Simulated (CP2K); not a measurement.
**IPEA1-xTB run of CHBO2S (SMILES O=C1OB1S)**

Aim: the vertical electron affinity of CHBO2S at IPEA1-xTB, from 2 runs. 

The results are computed with CP2K 2026.2.

2 further runs of the same task are left out: 2 set aside as unsound or not needed.

### 1 Starting point

The species is CHBO2S (6 atoms), meant as a singlet with charge 0. As SMILES, `O=C1OB1S`. The coordinates come from a GFN2-xTB relaxation. This is one conformer, not always the lowest.

Bond lengths: O1–C2 1.183 Å, C2–O3 1.376 Å, C2–B4 1.481 Å, O3–B4 1.400 Å, B4–S5 1.752 Å, S5–H6 1.333 Å. Angles: O1–C2–O3 134.6°, O1–C2–B4 166.8°, O3–C2–B4 58.6°, C2–O3–B4 64.5°, C2–B4–O3 57.0°, C2–B4–S5 167.9°, O3–B4–S5 135.1°, B4–S5–H6 97.5°.

### 2 The energy at IPEA1-xTB

Input file molecule.xyz:

```xyz
6

O      0.962930    -1.451620     1.612750
C      0.520480    -0.905420     0.661670
O      0.350680    -1.251080    -0.659210
B     -0.085390     0.032780    -0.310240
S     -0.826000     1.368870    -1.168570
H     -0.922700     2.206470    -0.136420
```

Input file run.inp:

```
&force_eval
 method Quickstep
 &dft
  charge 0
  multiplicity 1
  &qs
   method XTB
   eps_default 1.0E-10
   &xtb
    gfn_type TBLITE
    &tblite
     method IPEA1
    &end tblite
    check_atomic_charges F
   &end xtb
  &end qs
  &poisson
   periodic NONE
   poisson_solver ANALYTIC
  &end poisson
  &scf
   scf_guess ATOMIC
   eps_scf 1.0E-06
   max_scf 150
   added_mos 4
   &diagonalization
    algorithm STANDARD
   &end diagonalization
   &mixing
    method DIRECT_P_MIXING
    alpha 0.4
   &end mixing
   &smear ON
    method FERMI_DIRAC
    electronic_temperature [K] 300
   &end smear
  &end scf
  &print
   &moments
    periodic F
    reference COM
    max_moment 1
   &end moments
   &mo ON
    energies T
    occupation_numbers T
    ndigits 6
    &each
     qs_scf 0
    &end each
    add_last NUMERIC
   &end mo
   &hirshfeld OFF
   &end hirshfeld
  &end print
 &end dft
 &subsys
  &cell
   abc [angstrom] 17.9 19.7 18.8
   periodic NONE
  &end cell
  &topology
   coord_file_name molecule.xyz
   coord_file_format XYZ
   &center_coordinates
   &end center_coordinates
  &end topology
 &end subsys
&end force_eval

&global
 project run
 run_type ENERGY
 print_level MEDIUM
&end global
```

The run is started by

```console
$ OMP_NUM_THREADS=1 cp2k.psmp run.inp > run.out
```

Log:

```text
CP2K| version string:                                       CP2K version 2026.2
[...]
 GLOBAL| Method name                                                        CP2K
[...]
 GLOBAL| Run type                                                         ENERGY
[...]
                             - Atoms:                                          6
[...]
                             - Spherical basis functions:                     31
[...]
 Number of electrons:                                                         26
[...]
  *** SCF run converged in    19 steps ***
[...]
  Fermi energy:                                                -0.31463138418583
[...]
 TB_DIPOLE| Moment [Debye]         -1.42675527       3.28694267      -0.43063613
 TB_DIPOLE| Derivative [a.u.]       0.00000000       0.00000000       0.00000000
[...]
 ENERGY| Total FORCE_EVAL ( QS ) energy [hartree]            -17.738531626196128
[...]
```

Run time: 0.99 s. Hardware: 1 thread of Intel Xeon 6975P-C (Granite Rapids), shared host; peak memory 0.19 GiB.

### 3 The doublet anion, same level

molecule.xyz is that of step 2.

Input file gas.inp:

```
&GLOBAL
  PROJECT gas
  RUN_TYPE ENERGY
  PRINT_LEVEL MEDIUM
&END GLOBAL

&FORCE_EVAL
  METHOD QUICKSTEP
  &DFT
    CHARGE -1
    MULTIPLICITY 2
    UKS T
    ! Quickstep
    &QS
      METHOD XTB
      EPS_DEFAULT 1.0E-10
      &XTB
        GFN_TYPE TBLITE
        &TBLITE
          METHOD IPEA1
        &END TBLITE
        CHECK_ATOMIC_CHARGES F
      &END XTB
    &END QS
    ! cluster boundary conditions
    &POISSON
      PERIODIC NONE
      POISSON_SOLVER ANALYTIC
    &END POISSON
    &SCF
      SCF_GUESS ATOMIC
      EPS_SCF 1.0E-06
      MAX_SCF 150
      ADDED_MOS 8
      &DIAGONALIZATION
        ALGORITHM STANDARD
      &END DIAGONALIZATION
      &MIXING
        METHOD DIRECT_P_MIXING
        ALPHA 0.4
      &END MIXING
      &SMEAR ON
        METHOD FERMI_DIRAC
        ELECTRONIC_TEMPERATURE [K] 300
      &END SMEAR
    &END SCF
    &PRINT
      &MOMENTS
        PERIODIC F
        REFERENCE COM
        MAX_MOMENT 1
      &END MOMENTS
      &MO ON
        ENERGIES T
        OCCUPATION_NUMBERS T
        NDIGITS 6
        &EACH
          QS_SCF 0
        &END EACH
        ADD_LAST NUMERIC
      &END MO
      &HIRSHFELD OFF
      &END HIRSHFELD
    &END PRINT
  &END DFT
  ! structure
  &SUBSYS
    &CELL
      ABC [angstrom] 17.9 19.7 18.8
      PERIODIC NONE
    &END CELL
    &TOPOLOGY
      COORD_FILE_NAME molecule.xyz
      COORD_FILE_FORMAT XYZ
      &CENTER_COORDINATES
      &END CENTER_COORDINATES
    &END TOPOLOGY
  &END SUBSYS
&END FORCE_EVAL
```

The run is started by

```console
$ OMP_NUM_THREADS=1 cp2k.psmp gas.inp > gas.out
```

Log:

```text
CP2K| version string:                                       CP2K version 2026.2
[...]
 GLOBAL| Method name                                                        CP2K
[...]
 GLOBAL| Run type                                                         ENERGY
[...]
                             - Atoms:                                          6
[...]
                             - Spherical basis functions:                     31
[...]
 Number of electrons:                                                         14
[...]
  *** SCF run converged in    29 steps ***
[...]
  Fermi energy:                                                -0.05197529445116
[...]
 TB_DIPOLE| Moment [Debye]         -1.33181289       2.84313771      -0.78976973
 TB_DIPOLE| Derivative [a.u.]       0.00000000       0.00000000       0.00000000
[...]
 ENERGY| Total FORCE_EVAL ( QS ) energy [hartree]            -17.907559327055331
[...]
```

It took 1.1 s on 1 thread of Intel Xeon 6975P-C (Granite Rapids), shared host; peak memory 0.19 GiB.

### 4 Summary of results

Level: IPEA1-xTB.

| quantity | value |
| --- | --- |
| singlet CHBO2S: total energy | -17.73853 Eh |
| singlet CHBO2S: dipole moment (from atomic charges alone) | 3.61 D |
| singlet CHBO2S: HOMO energy | -12.27 eV |
| singlet CHBO2S: LUMO energy | -7.67 eV |
| singlet CHBO2S: HOMO–LUMO gap | 4.61 eV |
| doublet anion: total energy | -17.90756 Eh |
| doublet anion: HOMO energy (highest over α and β) | -1.55 eV |
| doublet anion: LUMO energy (lowest over α and β) | -1.28 eV |
| vertical electron affinity (to the doublet anion) | 4.599 eV |

What this shows: At fixed nuclei the extra electron is bound by 4.60 eV (444 kJ/mol). A minimal valence basis can't be trusted even for the sign of an electron affinity. No empirical shift is applied, and without it xTB methods put this difference several eV too high. The dipole (singlet CHBO2S) comes from point charges on the atoms alone, without atomic dipoles, so it is partial.
